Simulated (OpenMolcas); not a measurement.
# SnSiH4OF (SMILES [F][SnH][O][SiH3]), step by step, part 3 of 4

OpenMolcas 26.06. Earlier steps stand in the parts before.

## Step 5: The energy along one coordinate at SC-NEVPT2(3,3)/ANO-RCC-VDZP (DKH2, RICD fitting, pt2 variant SC-NEVPT2) (run 4)

Input file step4.input:

```
* FH4OSiSn NEVPT2
>>> COPY $CurrDir/step2.RasOrb $Project.RasOrb
>>> ForEach K in (1, 2, 3, 4, 5, 6, 7, 8, 9)

&GATEWAY
  COORD = $CurrDir/point$K.xyz
  BASIS = ANO-RCC-VDZP
  GROUP = NoSym
  RICD

&SEWARD

&RASSCF
  FILEORB = $Project.RasOrb
  SPIN = 2
  NACTEL = 3 0 0
  INACTIVE = 41
  RAS2 = 3
  ORBLISTING = Nothing

&CASPT2
  SC-NEVPT2
  FROZEN = 25
>>> EndDo
```

The run is started by

```sh
$ export MOLCAS_MEM=1860
$ pymolcas step4.input > step4.log
```

The log of the run:

```text
--- Start Module: gateway ---

                                              &GATEWAY

                       available to each process: 1.9 GB of memory, 1 thread

++    Symmetry information:
      ---------------------

                    Character Table for C1

                             E
                    a        1  x, y, xy, Rz, z, xz, Ry, yz, Rx, I
--

++    Basis set information:
      ----------------------

      Basis set label: F.ANO-RCC...3S2P1D.

      Electronic valence basis set:
      ------------------
      Associated Effective Charge   9.000000 au
      Associated Actual Charge      9.000000 au
      Nuclear Model: Point charge

      Shell  nPrim  nBasis  Cartesian Spherical Contaminant
         s      14       3        X
         p       9       2        X
         d       4       1                 X

      Basis set label: SN.ANO-RCC...6S5P3D1F.

      Electronic valence basis set:
      ------------------
      Associated Effective Charge  50.000000 au
      Associated Actual Charge     50.000000 au
      Nuclear Model: Point charge

      Shell  nPrim  nBasis  Cartesian Spherical Contaminant
         s      22       6        X
         p      19       5        X
         d      13       3                 X
         f       5       1                 X

      Basis set label: O.ANO-RCC...3S2P1D.

      Electronic valence basis set:
      ------------------
      Associated Effective Charge   8.000000 au
      Associated Actual Charge      8.000000 au
      Nuclear Model: Point charge

      Shell  nPrim  nBasis  Cartesian Spherical Contaminant
         s      14       3        X
         p       9       2        X
         d       4       1                 X

      Basis set label: SI.ANO-RCC...4S3P1D.

      Electronic valence basis set:
      ------------------
      Associated Effective Charge  14.000000 au
      Associated Actual Charge     14.000000 au
      Nuclear Model: Point charge

      Shell  nPrim  nBasis  Cartesian Spherical Contaminant
         s      17       4        X
         p      12       3        X
         d       5       1                 X

      Basis set label: H.ANO-RCC...2S1P.

      Electronic valence basis set:
      ------------------
      Associated Effective Charge   1.000000 au
      Associated Actual Charge      1.000000 au
      Nuclear Model: Point charge

      Shell  nPrim  nBasis  Cartesian Spherical Contaminant
         s       8       2        X
         p       4       1        X
--

++    Molecular structure info:
      -------------------------

                    ************************************************
                    **** Cartesian Coordinates / bohr, angstrom ****
                    ************************************************

     Center  Label                x              y              z                     x              y              z
        1      F1              -3.229255       3.329497       1.666502             -1.708848       1.761894       0.881875
        2      SN2             -0.986906       3.599350      -1.194165             -0.522248       1.904694      -0.631925
        3      O3               0.204945       0.131325      -1.573811              0.108452       0.069494      -0.832825
[... 4 lines of this table left out ...]
        8      H8               2.322005      -1.176744       2.620247              1.228752      -0.622706       1.386575

                    ***************************************
                    *    InterNuclear Distances / bohr    *
                    ***************************************

               1 F1            2 SN2           3 O3            4 SI4           5 H5            6 H6
    1 F1       0.000000
    2 SN2      3.644773        0.000000
    3 O3       5.702777        3.686711        0.000000
    4 SI4      7.179436        6.331874        3.099682        0.000000
    5 H5       5.297400        2.963091        5.315994        8.309983        0.000000
    6 H6       9.838453        8.344025        4.799392        2.808036       10.011814        0.000000
    7 H7       7.540312        7.741782        4.858025        2.808191        9.296235        4.577103
    8 H8       7.213343        6.950518        4.876793        2.814686        9.558599        4.571790

               7 H7            8 H8
    7 H7       0.000000
    8 H8       4.570350        0.000000

                    *******************************************
                    *    InterNuclear Distances / angstrom    *
                    *******************************************

               1 F1            2 SN2           3 O3            4 SI4           5 H5            6 H6
    1 F1       0.000000
    2 SN2      1.928731        0.000000
    3 O3       3.017780        1.950923        0.000000
    4 SI4      3.799194        3.350683        1.640281        0.000000
    5 H5       2.803263        1.568000        2.813103        4.397454        0.000000
    6 H6       5.206285        4.415468        2.539729        1.485949        5.298024        0.000000
    7 H7       3.990161        4.096774        2.570756        1.486031        4.919356        2.422099
    8 H8       3.817137        3.678056        2.580688        1.489468        5.058193        2.419287

               7 H7            8 H8
    7 H7       0.000000
    8 H8       2.418525        0.000000

[... 141 lines left out ...]
                                         RASSCF iterations: Energy and convergence statistics
[... 23 lines left out ...]
      conf/sym  111     Coeff  Weight
[... 24 lines left out ...]
      Final state energy(ies):
[... 125 lines left out ...]
      Spin density orbitals for root   1 are written to the SPDORB.1 file
[... 93 lines left out ...]
      Reference energy:       -6638.8951326145
[... 16 lines left out ...]
      Total energy:           -6639.7755814501
[... 312 lines left out ...]
      Convergence after 10 iterations
[... 18 lines left out ...]
      Natural orbitals and occupation numbers for root  1
[... 23 lines left out ...]
::    RASSCF root number  1 Total energy:  -6638.90376241
[... 134 lines left out ...]
 ###    WARNING: User changed nr of frozen orbitals.                         ###
[... 84 lines left out ...]
      Total energy:           -6639.7839219052
[... 15 lines left out ...]
      Reference weight:           0.81359
[... 318 lines left out ...]
      Note: transformation to natural orbitals
[... 15 lines left out ...]
      *                                                    Final results                                                     *
[... 20 lines left out ...]
      Von Neumann Entropy (Root   1) =  0.64202
[... 179 lines left out ...]
      Imaginary shift                            0.00
[... 40 lines left out ...]
      Reference weight:           0.81250
[... 27 lines left out ...]
::    SC-NEVPT2 Root  1     Total energy:  -6639.77871875
[... 307 lines left out ...]
      printout of CI-coefficients larger than  0.05 for root  1
[... 15 lines left out ...]
++    Final optimization conditions:
[... 46 lines left out ...]
      Dipole Moment (debye):
[... 169 lines left out ...]
 Compute H0 matrices for state    1
[... 29 lines left out ...]
  FINAL SC-NEVPT2 RESULT:
[... 238 lines left out ...]
      Nuclear repulsion energy =  467.07046616
[... 90 lines left out ...]
      energy=   -6638.870055
[... 17 lines left out ...]
      RASSCF energy for state  1                  -6638.87005523
[... 134 lines left out ...]
      Natural orbitals for root   1 are written to the RASORB.1 file
[... 92 lines left out ...]
  FINAL PC-NEVPT2 RESULT:
[... 15 lines left out ...]
      Reference energy:       -6638.8700552283
[... 304 lines left out ...]
                                         RASSCF iterations: Energy and convergence statistics
[... 23 lines left out ...]
      conf/sym  111     Coeff  Weight
[... 25 lines left out ...]
      Final state energy(ies):
[... 125 lines left out ...]
      Spin density orbitals for root   1 are written to the SPDORB.1 file
[... 93 lines left out ...]
      Reference energy:       -6638.8694484188
[... 16 lines left out ...]
      Total energy:           -6639.7508228610
[... 312 lines left out ...]
      Convergence after 10 iterations
[... 16 lines left out ...]
      Natural orbitals and occupation numbers for root  1
[... 23 lines left out ...]
::    RASSCF root number  1 Total energy:  -6638.87123979
[... 134 lines left out ...]
 ###    WARNING: User changed nr of frozen orbitals.                         ###
[... 84 lines left out ...]
      Total energy:           -6639.7510121700
[... 15 lines left out ...]
      Reference weight:           0.81269
[... 318 lines left out ...]
      Note: transformation to natural orbitals
[... 12 lines left out ...]
      *                                                    Final results                                                     *
[... 20 lines left out ...]
      Von Neumann Entropy (Root   1) =  0.66258
[... 179 lines left out ...]
      Imaginary shift                            0.00
[... 40 lines left out ...]
      Reference weight:           0.81282
[... 27 lines left out ...]
::    SC-NEVPT2 Root  1     Total energy:  -6639.75084561
[... 308 lines left out ...]
      printout of CI-coefficients larger than  0.05 for root  1
[... 12 lines left out ...]
++    Final optimization conditions:
[... 46 lines left out ...]
      Dipole Moment (debye):
[... 73 lines left out ...]
      NBO located      1.000 non-bonded electrons on atom SN2
      NBO located      1.000 non-bonded electrons on atom SN2
      NBO located      1.000 non-bonded electrons on atom SN2
      NBO located      1.000 non-bonded electrons on atom SN2
      NBO located      1.000 non-bonded electrons on atom SN2
      NBO located      1.000 non-bonded electrons on atom O3
      NBO located      0.939 non-bonded electrons on atom O3
      NBO located      1.002 non-bonded electrons on atom SI4
      NBO located      0.998 non-bonded electrons on atom SI4
      NBO located      1.000 non-bonded electrons on atom SI4
      NBO located      0.999 non-bonded electrons on atom SI4
      NBO located      1.000 non-bonded electrons on atom SI4
      The remaining   11.075 electrons are to be considered as diffuse
--

--

      Average orbitals are written to the RASORB file
      Natural orbitals for root   1 are written to the RASORB.1 file
      Spin density orbitals for root   1 are written to the SPDORB.1 file

--- Stop Module: rasscf /rc=_RC_ALL_IS_WELL_ ---
--- Module rasscf spent 3 seconds ---

--- Start Module: caspt2 ---

                                              &CASPT2

                       available to each process: 1.9 GB of memory, 1 thread

 ###############################################################################
 ###    WARNING: User changed nr of frozen orbitals.                         ###
 ###############################################################################

++    Wave function specifications:
      -----------------------------

      Number of closed shell electrons          32
      Number of electrons in active shells       3
      Max number of holes in RAS1 space          0
      Max number of electrons in RAS3 space      0
      Number of inactive orbitals               16
      Number of active orbitals                  3
      Number of secondary orbitals              65
      Spin quantum number                      0.5
      State symmetry                             1
      Number of CSFs                             8
      Number of CASSCF root(s) available         1
      NEVPT2 state passed to geometry opt.       1
      A file JOBMIX will be created
      This is a CASSCF or RASSCF reference function
--

++    Orbital specifications:
      -----------------------

      Symmetry species                           1
                                                 a
      Frozen orbitals                           25
      Inactive orbitals                         16
      Active orbitals                            3
      Secondary orbitals                        65
      Deleted orbitals                           0
      Number of basis functions                109
--

++    NEVPT2 specifications:
      ----------------------

      Type of calculation                        SS-NEVPT2
      Internal contraction for energies          partially and strongly contracted
                                                 (PC-NEVPT2 and SC-NEVPT2)
      Denominator threshold for SC-NEVPT2        1.00E-09
      Fock operator                              state-specific
      0th-order Hamiltonian                      DYALL
      IPEA shift                                 0.00
      Real shift                                 0.00
      Imaginary shift                            0.00
      The input orbitals will be transformed to quasi-canonical
--

--------------------------------------------------------------------------------
 Estimated memory requirements:
  POLY3 :                   250248
  RHS:                      861664
  SIGMA :                   833440
  PRPCTL:                        0
 Available workspace:    232483988

++ NEVPT2 computation for group   1

********************************************************************************
 Multi-State initialization phase begins for group   1
--------------------------------------------------------------------------------
********************************************************************************
 Compute H0 matrices for state    1
--------------------------------------------------------------------------------
--------------------------------------------------------------------------------
 H0 matrices have been computed.

********************************************************************************
  NEVPT2 EQUATION SOLUTION
--------------------------------------------------------------------------------

  Total nr of NEVPT2 parameters:
   Before reduction:      835233
   After  reduction:      822772

 Variance of |WF0>:       4.1957811569
-----------------------------------------------------------------------------------------------------------------------------

  FINAL PC-NEVPT2 RESULT:

      Reference energy:       -6638.8720596740
      E2 (Non-variational):      -0.8783378106
      E2 (Variational):          -0.8783378106
      Total energy:           -6639.7503974846
      Residual norm:              0.0000000000
      Reference weight:           0.81288

      Contributions to the PC-NEVPT2 correlation energy
      Active & Virtual Only:         -0.0063539029
      One Inactive Excited:          -0.0654282527
      Two Inactive Excited:          -0.8065556551

  FINAL SC-NEVPT2 RESULT:

      Reference energy:       -6638.8720596740
      E2 (Non-variational):      -0.8783229998
      E2 (Variational):          -0.8783229998
      Total energy:           -6639.7503826737
      Residual norm:              0.0000000000
      Reference weight:           0.81289

      Contributions to the SC-NEVPT2 correlation energy
      Active & Virtual only:         -0.0063538970
      One Inactive Excited:          -0.0654149555
      Two Inactive Excited:          -0.8065541473

   (Skip denominator check etc. with SC-NEVPT2 wavefunction)

   (Skipping property calculation,
    use PROP keyword to activate)
--

  Total SC-NEVPT2 energies:
::    SC-NEVPT2 Root  1     Total energy:  -6639.75038267

  A NEW JOBIPH FILE NAMED 'JOBMIX' IS PREPARED.
********************************************************************************
--- Stop Module: caspt2 /rc=_RC_ALL_IS_WELL_ ---
--- Module caspt2 spent 1 second ---

>>> END FOREACH

.##################.
.# Happy landing! #.
.##################.

    Timing: Wall=140.13 User=129.45 System=10.45
```

Run time: 2.3 min. Hardware: 1 thread of Intel Xeon 6975P-C (Granite Rapids), shared host; peak memory 0.37 GiB.

The scan, from its lowest point:

```csv
H5–Sn2 (Å),energy (kJ/mol)
1.568,20.9
1.742,0.0
1.917,12.7
2.178,48.3
2.526,78.6
2.962,86.0
3.485,85.5
4.182,85.9
5.227,87.1
```

(Part 3 of 4 ends here.)
